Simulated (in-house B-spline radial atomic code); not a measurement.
# Ts¹²⁺: binding energies from hole states

Aim: binding energies of the shells of Ts¹²⁺, from runs with electrons taken out, set against the orbital energies of the parent.

Program: in-house B-spline radial atomic code version 1. Level of theory: Dirac-Hartree-Fock, average of configuration, Fermi nucleus, basis-set limit. These are calculated values, not measurements, unless marked.

## (1) What is computed

```
element       : tennessine (Z = 117)
charge        : +12
electrons     : 105
configuration : [Rn] 5f14 6d5
Hamiltonian   : Dirac-Coulomb
nucleus       : Fermi, rms radius 6.129 fm
```

Outer shells as boxes (Hund's rule):

[Rn] 5f14 6d5
```
[Rn] core
5f [↑↓][↑↓][↑↓][↑↓][↑↓][↑↓][↑↓]
6d [↑ ][↑ ][↑ ][↑ ][↑ ]
```

The boxes draw the filling by Hund's rule, which heavy ions in jj coupling don't follow; these runs average over all states of the configuration.

The configuration is taken from the isoelectronic series, and need not be the lowest at this charge.

Input settings:

```ini
Z = 117
electrons = 105.0
configuration = [Rn] 5f14 6d5
hamiltonian = dirac
method = hf
spin_polarised = False
nucleus = fermi
rms_radius = 6.128898200322215
mass_number = 294
atomic_mass = 294.21084
speed_of_light = 137.035999084
```

From the earlier run of the reference: total energy -53453.723866 hartree. Levels, eight at most:

```tsv
orbital	occupation	energy (eV)	<r> (bohr)
5d5/2	6	-571.95	0.5544
6s1/2	2	-405.84	0.8200
6p1/2	2	-353.66	0.8548
5f5/2	6	-343.76	0.6133
5f7/2	8	-334.28	0.6267
6p3/2	4	-276.24	1.030
6d3/2	2	-209.52	1.162
6d5/2	3	-201.53	1.212
```

## (2) The 4f5/2 hole

In configurations, a minus sign after the shell means j = l − 1/2 and a plus sign j = l + 1/2; the count of electrons follows.

Changes to the settings of step 1:

```diff
@@ -1,4 +1,4 @@
 Z = 117
-electrons = 105.0
-configuration = [Rn] 5f14 6d5
+electrons = 104.0
+configuration = 1s2 2s2 2p6 3s2 3p6 3d10 4s2 4p6 4d10 4f-5 4f+8 5s2 5p6 5d10 5f14 6s2 6p6 6d5
 hamiltonian = dirac
```

From the run's result record (rounded, not every field):

```text
status: converged
iterations: 10
energy [hartree]: {"total": -53399.7141765, "kinetic": 80538.9788655, "nuclear": -150968.20145, "coulomb": 17752.221854, "exact_exchange": -722.71344559}
breit [hartree]: {"gaunt": 105.949, "retardation": -10.52007, "frequency_dependence": -3.086525}
qed [hartree]: {"uehling": -43.6704, "wichmann_kroll": 2.813}
recoil [hartree]: 0.0442808
orbitals [hartree, bohr; first row names the columns]:
  - ["name", "occ", "eps", "<r>"]
  - ["1s1/2", 2.0, -7997.5, 0.0089872]
  - ["2s1/2", 2.0, -1679.2878, 0.036796]
  - ["2p1/2", 2.0, -1641.4098, 0.028065]
  - ["2p3/2", 4.0, -1125.7738, 0.042394]
  - ["3s1/2", 2.0, -466.53214, 0.098361]
  - ["3p1/2", 2.0, -447.04898, 0.090395]
  - ["3p3/2", 4.0, -320.59571, 0.11584]
  - ["3d3/2", 4.0, -289.26727, 0.098569]
  - ["3d5/2", 6.0, -269.21947, 0.10532]
  - ["4s1/2", 2.0, -145.33616, 0.21096]
  - ["4p1/2", 2.0, -135.42669, 0.2059]
  - ["4p3/2", 4.0, -98.418108, 0.25064]
  - ["4d3/2", 4.0, -82.789016, 0.24162]
  - ["4d5/2", 6.0, -77.244825, 0.25307]
  - ["4f5/2", 5.0, -57.087768, 0.23314]
  - ["4f7/2", 8.0, -55.467079, 0.23688]
  - ["5s1/2", 2.0, -46.559214, 0.41464]
  - ["5p1/2", 2.0, -41.916281, 0.41904]
  - ["5p3/2", 4.0, -30.890431, 0.50217]
  - ["5d3/2", 4.0, -23.970885, 0.52474]
  - ["5d5/2", 6.0, -22.429693, 0.54786]
  - ["5f5/2", 6.0, -13.945946, 0.59937]
  - ["5f7/2", 8.0, -13.604345, 0.6127]
  - ["6s1/2", 2.0, -16.00209, 0.80907]
  - ["6p1/2", 2.0, -14.051171, 0.84161]
  - ["6p3/2", 4.0, -11.086106, 1.0096]
  - ["6d3/2", 2.0, -8.5595481, 1.1302]
  - ["6d5/2", 3.0, -8.2436327, 1.1774]
sum_r [bohr^k]: {"-1": 1291.756, "1": 40.25873, "2": 28.40933}
energy_minus_base [hartree]: 54.0096891
```

It took 2.4 s on 1 thread, shared host.

energy_minus_base is the energy less that of the reference run.

## (3) The 4f7/2 hole

Input settings:

```ini
Z = 117
electrons = 104.0
configuration = 1s2 2s2 2p6 3s2 3p6 3d10 4s2 4p6 4d10 4f-6 4f+7 5s2 5p6 5d10 5f14 6s2 6p6 6d5
hamiltonian = dirac
method = hf
spin_polarised = False
nucleus = fermi
rms_radius = 6.128898200322215
mass_number = 294
atomic_mass = 294.21084
speed_of_light = 137.035999084
```

Main fields:

```text
status: converged
iterations: 10
energy [hartree]: {"total": -53401.3653063, "kinetic": 80543.606329, "nuclear": -150977.27185, "coulomb": 17755.1151256, "exact_exchange": -722.814910994}
breit [hartree]: {"gaunt": 105.9827, "retardation": -10.52014, "frequency_dependence": -3.085465}
qed [hartree]: {"uehling": -43.67007, "wichmann_kroll": 2.812979}
recoil [hartree]: 0.04427593
orbitals [hartree, bohr; first row names the columns]:
  - ["name", "occ", "eps", "<r>"]
  - ["1s1/2", 2.0, -7997.4199, 0.0089872]
  - ["2s1/2", 2.0, -1679.2041, 0.036796]
  - ["2p1/2", 2.0, -1641.3283, 0.028065]
  - ["2p3/2", 4.0, -1125.6873, 0.042394]
  - ["3s1/2", 2.0, -466.46106, 0.098364]
  - ["3p1/2", 2.0, -447.02927, 0.090408]
  - ["3p3/2", 4.0, -320.49013, 0.11584]
  - ["3d3/2", 4.0, -289.32399, 0.098614]
  - ["3d5/2", 6.0, -269.05864, 0.1053]
  - ["4s1/2", 2.0, -145.3081, 0.21098]
  - ["4p1/2", 2.0, -135.50879, 0.20592]
  - ["4p3/2", 4.0, -98.356114, 0.25069]
  - ["4d3/2", 4.0, -82.950384, 0.24156]
  - ["4d5/2", 6.0, -77.111396, 0.25319]
  - ["4f5/2", 6.0, -57.136836, 0.23164]
  - ["4f7/2", 7.0, -55.389409, 0.23852]
  - ["5s1/2", 2.0, -46.554825, 0.41468]
  - ["5p1/2", 2.0, -41.92934, 0.419]
  - ["5p3/2", 4.0, -30.883323, 0.50226]
  - ["5d3/2", 4.0, -23.984152, 0.52461]
  - ["5d5/2", 6.0, -22.418211, 0.54805]
  - ["5f5/2", 6.0, -13.968935, 0.60003]
  - ["5f7/2", 8.0, -13.586085, 0.61199]
  - ["6s1/2", 2.0, -16.00167, 0.8091]
  - ["6p1/2", 2.0, -14.05296, 0.84156]
  - ["6p3/2", 4.0, -11.084955, 1.0097]
  - ["6d3/2", 2.0, -8.5615538, 1.13]
  - ["6d5/2", 3.0, -8.2417417, 1.1777]
sum_r [bohr^k]: {"-1": 1291.834, "1": 40.2581, "2": 28.41257}
energy_minus_base [hartree]: 52.3585592
```

It took 2.4 s on 1 thread, shared host.

## (4) The 5s hole

Input settings:

```ini
Z = 117
electrons = 104.0
configuration = 1s2 2s2 2p6 3s2 3p6 3d10 4s2 4p6 4d10 4f14 5s1 5p6 5d10 5f14 6s2 6p6 6d5
hamiltonian = dirac
method = hf
spin_polarised = False
nucleus = fermi
rms_radius = 6.128898200322215
mass_number = 294
atomic_mass = 294.21084
speed_of_light = 137.035999084
```

Main fields:

```text
status: converged
iterations: 10
energy [hartree]: {"total": -53409.1597702, "kinetic": 80495.3281512, "nuclear": -150987.299733, "coulomb": 17806.6504111, "exact_exchange": -723.838600037}
breit [hartree]: {"gaunt": 105.8702, "retardation": -10.50443, "frequency_dependence": -3.086599}
qed [hartree]: {"uehling": -43.59625, "wichmann_kroll": 2.808736}
recoil [hartree]: 0.04424742
orbitals [hartree, bohr; first row names the columns]:
  - ["name", "occ", "eps", "<r>"]
  - ["1s1/2", 2.0, -7996.8653, 0.0089871]
  - ["2s1/2", 2.0, -1678.3531, 0.036794]
  - ["2p1/2", 2.0, -1640.5752, 0.028063]
  - ["2p3/2", 4.0, -1124.8247, 0.04239]
  - ["3s1/2", 2.0, -465.38937, 0.098376]
  - ["3p1/2", 2.0, -445.98824, 0.090402]
  - ["3p3/2", 4.0, -319.48619, 0.11586]
  - ["3d3/2", 4.0, -288.26685, 0.098614]
  - ["3d5/2", 6.0, -268.0897, 0.10533]
  - ["4s1/2", 2.0, -144.49374, 0.21149]
  - ["4p1/2", 2.0, -134.69887, 0.20626]
  - ["4p3/2", 4.0, -97.770947, 0.25112]
  - ["4d3/2", 4.0, -82.285788, 0.24225]
  - ["4d5/2", 6.0, -76.609091, 0.25386]
  - ["4f5/2", 6.0, -56.390265, 0.23276]
  - ["4f7/2", 8.0, -54.715522, 0.23812]
  - ["5s1/2", 1.0, -46.415262, 0.41731]
  - ["5p1/2", 2.0, -41.545431, 0.42061]
  - ["5p3/2", 4.0, -30.646032, 0.50466]
  - ["5d3/2", 4.0, -23.84438, 0.52709]
  - ["5d5/2", 6.0, -22.30756, 0.55045]
  - ["5f5/2", 6.0, -13.889443, 0.60371]
  - ["5f7/2", 8.0, -13.528062, 0.61649]
  - ["6s1/2", 2.0, -15.949724, 0.81006]
  - ["6p1/2", 2.0, -14.025004, 0.84322]
  - ["6p3/2", 4.0, -11.058645, 1.0118]
  - ["6d3/2", 2.0, -8.5435183, 1.1325]
  - ["6d5/2", 3.0, -8.2260719, 1.18]
sum_r [bohr^k]: {"-1": 1291.917, "1": 40.21939, "2": 28.4727}
energy_minus_base [hartree]: 44.5640953
```

Run time: 2.5 s. Hardware: 1 thread, shared host.

## (5) The 5p1/2 hole

Input settings:

```ini
Z = 117
electrons = 104.0
configuration = 1s2 2s2 2p6 3s2 3p6 3d10 4s2 4p6 4d10 4f14 5s2 5p-1 5p+4 5d10 5f14 6s2 6p6 6d5
hamiltonian = dirac
method = hf
spin_polarised = False
nucleus = fermi
rms_radius = 6.128898200322215
mass_number = 294
atomic_mass = 294.21084
speed_of_light = 137.035999084
```

Main fields:

```text
status: converged
iterations: 10
energy [hartree]: {"total": -53413.7772916, "kinetic": 80501.0826562, "nuclear": -150997.446208, "coulomb": 17806.7325795, "exact_exchange": -724.146319183}
breit [hartree]: {"gaunt": 105.809, "retardation": -10.50377, "frequency_dependence": -3.092355}
qed [hartree]: {"uehling": -43.64082, "wichmann_kroll": 2.810773}
recoil [hartree]: 0.04445288
orbitals [hartree, bohr; first row names the columns]:
  - ["name", "occ", "eps", "<r>"]
  - ["1s1/2", 2.0, -7996.9995, 0.008987]
  - ["2s1/2", 2.0, -1678.417, 0.036793]
  - ["2p1/2", 2.0, -1640.5654, 0.028063]
  - ["2p3/2", 4.0, -1124.8532, 0.042389]
  - ["3s1/2", 2.0, -465.42763, 0.098362]
  - ["3p1/2", 2.0, -445.94951, 0.090412]
  - ["3p3/2", 4.0, -319.49236, 0.11586]
  - ["3d3/2", 4.0, -288.2568, 0.098611]
  - ["3d5/2", 6.0, -268.09139, 0.10533]
  - ["4s1/2", 2.0, -144.54316, 0.21129]
  - ["4p1/2", 2.0, -134.62987, 0.20647]
  - ["4p3/2", 4.0, -97.783657, 0.2512]
  - ["4d3/2", 4.0, -82.253683, 0.24216]
  - ["4d5/2", 6.0, -76.611279, 0.25391]
  - ["4f5/2", 6.0, -56.36841, 0.23271]
  - ["4f7/2", 8.0, -54.710483, 0.23814]
  - ["5s1/2", 2.0, -46.166611, 0.41606]
  - ["5p1/2", 1.0, -41.77871, 0.42203]
  - ["5p3/2", 4.0, -30.737787, 0.50405]
  - ["5d3/2", 4.0, -23.745621, 0.52802]
  - ["5d5/2", 6.0, -22.333491, 0.55012]
  - ["5f5/2", 6.0, -13.857556, 0.60455]
  - ["5f7/2", 8.0, -13.53716, 0.61622]
  - ["6s1/2", 2.0, -15.970968, 0.81065]
  - ["6p1/2", 2.0, -14.001047, 0.84281]
  - ["6p3/2", 4.0, -11.067274, 1.0113]
  - ["6d3/2", 2.0, -8.5344578, 1.1333]
  - ["6d5/2", 3.0, -8.2288744, 1.1797]
sum_r [bohr^k]: {"-1": 1292.005, "1": 40.21665, "2": 28.46945}
energy_minus_base [hartree]: 39.9465739
```

Run time: 2.5 s. Hardware: 1 thread, shared host.

## (6) The 5p3/2 hole

Input settings:

```ini
Z = 117
electrons = 104.0
configuration = 1s2 2s2 2p6 3s2 3p6 3d10 4s2 4p6 4d10 4f14 5s2 5p-2 5p+3 5d10 5f14 6s2 6p6 6d5
hamiltonian = dirac
method = hf
spin_polarised = False
nucleus = fermi
rms_radius = 6.128898200322215
mass_number = 294
atomic_mass = 294.21084
speed_of_light = 137.035999084
```

Main fields:

```text
status: converged
iterations: 9
energy [hartree]: {"total": -53424.5361201, "kinetic": 80554.0163071, "nuclear": -151077.316967, "coulomb": 17823.3309514, "exact_exchange": -724.56641144}
breit [hartree]: {"gaunt": 105.9168, "retardation": -10.50547, "frequency_dependence": -3.07025}
qed [hartree]: {"uehling": -43.66624, "wichmann_kroll": 2.812686}
recoil [hartree]: 0.04425994
orbitals [hartree, bohr; first row names the columns]:
  - ["name", "occ", "eps", "<r>"]
  - ["1s1/2", 2.0, -7996.5085, 0.0089871]
  - ["2s1/2", 2.0, -1678.104, 0.036794]
  - ["2p1/2", 2.0, -1640.2909, 0.028063]
  - ["2p3/2", 4.0, -1124.5463, 0.042391]
  - ["3s1/2", 2.0, -465.16831, 0.098369]
  - ["3p1/2", 2.0, -445.74095, 0.090404]
  - ["3p3/2", 4.0, -319.23179, 0.11588]
  - ["3d3/2", 4.0, -288.01995, 0.098617]
  - ["3d5/2", 6.0, -267.83977, 0.10534]
  - ["4s1/2", 2.0, -144.31698, 0.21135]
  - ["4p1/2", 2.0, -134.48733, 0.2063]
  - ["4p3/2", 4.0, -97.559609, 0.25159]
  - ["4d3/2", 4.0, -82.083739, 0.24239]
  - ["4d5/2", 6.0, -76.404702, 0.25403]
  - ["4f5/2", 6.0, -56.179846, 0.23291]
  - ["4f7/2", 8.0, -54.502462, 0.23827]
  - ["5s1/2", 2.0, -46.106452, 0.41595]
  - ["5p1/2", 2.0, -41.575274, 0.42075]
  - ["5p3/2", 3.0, -30.68151, 0.5067]
  - ["5d3/2", 4.0, -23.787226, 0.52773]
  - ["5d5/2", 6.0, -22.183649, 0.55158]
  - ["5f5/2", 6.0, -13.841154, 0.60536]
  - ["5f7/2", 8.0, -13.458612, 0.61862]
  - ["6s1/2", 2.0, -15.943808, 0.81203]
  - ["6p1/2", 2.0, -14.012472, 0.84423]
  - ["6p3/2", 4.0, -11.047938, 1.0108]
  - ["6d3/2", 2.0, -8.538427, 1.1333]
  - ["6d5/2", 3.0, -8.2169799, 1.1812]
sum_r [bohr^k]: {"-1": 1292.689, "1": 40.18479, "2": 28.46267}
energy_minus_base [hartree]: 29.1877455
```

It took 2.4 s on 1 thread, shared host.

## (7) The 5d3/2 hole

Input settings:

```ini
Z = 117
electrons = 104.0
configuration = 1s2 2s2 2p6 3s2 3p6 3d10 4s2 4p6 4d10 4f14 5s2 5p6 5d-3 5d+6 5f14 6s2 6p6 6d5
hamiltonian = dirac
method = hf
spin_polarised = False
nucleus = fermi
rms_radius = 6.128898200322215
mass_number = 294
atomic_mass = 294.21084
speed_of_light = 137.035999084
```

Main fields:

```text
status: converged
iterations: 9
energy [hartree]: {"total": -53431.3919155, "kinetic": 80561.7452675, "nuclear": -151094.519508, "coulomb": 17826.5525647, "exact_exchange": -725.170240168}
breit [hartree]: {"gaunt": 105.9481, "retardation": -10.51453, "frequency_dependence": -3.084154}
qed [hartree]: {"uehling": -43.66594, "wichmann_kroll": 2.812711}
recoil [hartree]: 0.04429272
orbitals [hartree, bohr; first row names the columns]:
  - ["name", "occ", "eps", "<r>"]
  - ["1s1/2", 2.0, -7996.3846, 0.0089872]
  - ["2s1/2", 2.0, -1678.0597, 0.036794]
  - ["2p1/2", 2.0, -1640.2064, 0.028063]
  - ["2p3/2", 4.0, -1124.5237, 0.042391]
  - ["3s1/2", 2.0, -465.14504, 0.098366]
  - ["3p1/2", 2.0, -445.69992, 0.090404]
  - ["3p3/2", 4.0, -319.21472, 0.11587]
  - ["3d3/2", 4.0, -287.96714, 0.098625]
  - ["3d5/2", 6.0, -267.81608, 0.10534]
  - ["4s1/2", 2.0, -144.29777, 0.21133]
  - ["4p1/2", 2.0, -134.42725, 0.20632]
  - ["4p3/2", 4.0, -97.5545, 0.25134]
  - ["4d3/2", 4.0, -82.008751, 0.24268]
  - ["4d5/2", 6.0, -76.379696, 0.25405]
  - ["4f5/2", 6.0, -56.127823, 0.2329]
  - ["4f7/2", 8.0, -54.470184, 0.2383]
  - ["5s1/2", 2.0, -46.171132, 0.41626]
  - ["5p1/2", 2.0, -41.453314, 0.42057]
  - ["5p3/2", 4.0, -30.655485, 0.50463]
  - ["5d3/2", 3.0, -23.772166, 0.52641]
  - ["5d5/2", 6.0, -22.257365, 0.55123]
  - ["5f5/2", 6.0, -13.740096, 0.60693]
  - ["5f7/2", 8.0, -13.477202, 0.61842]
  - ["6s1/2", 2.0, -15.946726, 0.81185]
  - ["6p1/2", 2.0, -13.988064, 0.8453]
  - ["6p3/2", 4.0, -11.0563, 1.0125]
  - ["6d3/2", 2.0, -8.5232514, 1.1366]
  - ["6d5/2", 3.0, -8.2197003, 1.1811]
sum_r [bohr^k]: {"-1": 1292.836, "1": 40.17275, "2": 28.45008}
energy_minus_base [hartree]: 22.33195
```

Wall time 2.5 s (1 thread, shared host).

## (8) The 5d5/2 hole

Input settings:

```ini
Z = 117
electrons = 104.0
configuration = 1s2 2s2 2p6 3s2 3p6 3d10 4s2 4p6 4d10 4f14 5s2 5p6 5d-4 5d+5 5f14 6s2 6p6 6d5
hamiltonian = dirac
method = hf
spin_polarised = False
nucleus = fermi
rms_radius = 6.128898200322215
mass_number = 294
atomic_mass = 294.21084
speed_of_light = 137.035999084
```

Main fields:

```text
status: converged
iterations: 9
energy [hartree]: {"total": -53432.8884089, "kinetic": 80566.3129069, "nuclear": -151104.147318, "coulomb": 17830.230379, "exact_exchange": -725.28437717}
breit [hartree]: {"gaunt": 105.9665, "retardation": -10.51462, "frequency_dependence": -3.082971}
qed [hartree]: {"uehling": -43.6656, "wichmann_kroll": 2.81269}
recoil [hartree]: 0.04428527
orbitals [hartree, bohr; first row names the columns]:
  - ["name", "occ", "eps", "<r>"]
  - ["1s1/2", 2.0, -7996.3, 0.0089872]
  - ["2s1/2", 2.0, -1677.9871, 0.036794]
  - ["2p1/2", 2.0, -1640.1466, 0.028064]
  - ["2p3/2", 4.0, -1124.4404, 0.042391]
  - ["3s1/2", 2.0, -465.09277, 0.098367]
  - ["3p1/2", 2.0, -445.65502, 0.090404]
  - ["3p3/2", 4.0, -319.16061, 0.11587]
  - ["3d3/2", 4.0, -287.94049, 0.098617]
  - ["3d5/2", 6.0, -267.75019, 0.10534]
  - ["4s1/2", 2.0, -144.25246, 0.21134]
  - ["4p1/2", 2.0, -134.40898, 0.2063]
  - ["4p3/2", 4.0, -97.505152, 0.25136]
  - ["4d3/2", 4.0, -82.006285, 0.24241]
  - ["4d5/2", 6.0, -76.312699, 0.25435]
  - ["4f5/2", 6.0, -56.099897, 0.23294]
  - ["4f7/2", 8.0, -54.41828, 0.23831]
  - ["5s1/2", 2.0, -46.147743, 0.41632]
  - ["5p1/2", 2.0, -41.551588, 0.42101]
  - ["5p3/2", 4.0, -30.565921, 0.50475]
  - ["5d3/2", 4.0, -23.770599, 0.52804]
  - ["5d5/2", 5.0, -22.228589, 0.5506]
  - ["5f5/2", 6.0, -13.815692, 0.60612]
  - ["5f7/2", 8.0, -13.396129, 0.61977]
  - ["6s1/2", 2.0, -15.938043, 0.81217]
  - ["6p1/2", 2.0, -14.003561, 0.84466]
  - ["6p3/2", 4.0, -11.048126, 1.0131]
  - ["6d3/2", 2.0, -8.5343927, 1.1339]
  - ["6d5/2", 3.0, -8.2087542, 1.1834]
sum_r [bohr^k]: {"-1": 1292.918, "1": 40.16322, "2": 28.44492}
energy_minus_base [hartree]: 20.8354566
```

Wall time 2.4 s (1 thread, shared host).

## (9) Binding energies

| hole | ΔSCF (eV) | −ε of the parent (eV) | −ε less ΔSCF (eV) |
| --- | --- | --- | --- |
| 4f5/2 | 1469.68 | 1488.49 | 18.81 |
| 4f7/2 | 1424.75 | 1443.03 | 18.28 |
| 5s | 1212.65 | 1220.80 | 8.15 |
| 5p1/2 | 1087.00 | 1095.04 | 8.04 |
| 5p3/2 | 794.24 | 800.08 | 5.84 |
| 5d3/2 | 607.68 | 613.15 | 5.47 |
| 5d5/2 | 566.96 | 571.95 | 4.99 |

**Reading.** Relaxation of the remaining electrons brings each binding energy under −ε, by 18.8 eV for 4f5/2 and 4.99 eV for 5d5/2. The spin-orbit splitting of the 4f hole is 44.93 eV. Two partly filled shells share a symmetry and can mix in the average, which may lower the energy, in these hole states: 5d3/2; 5d5/2. Values are for the free ion, measured from the vacuum level.
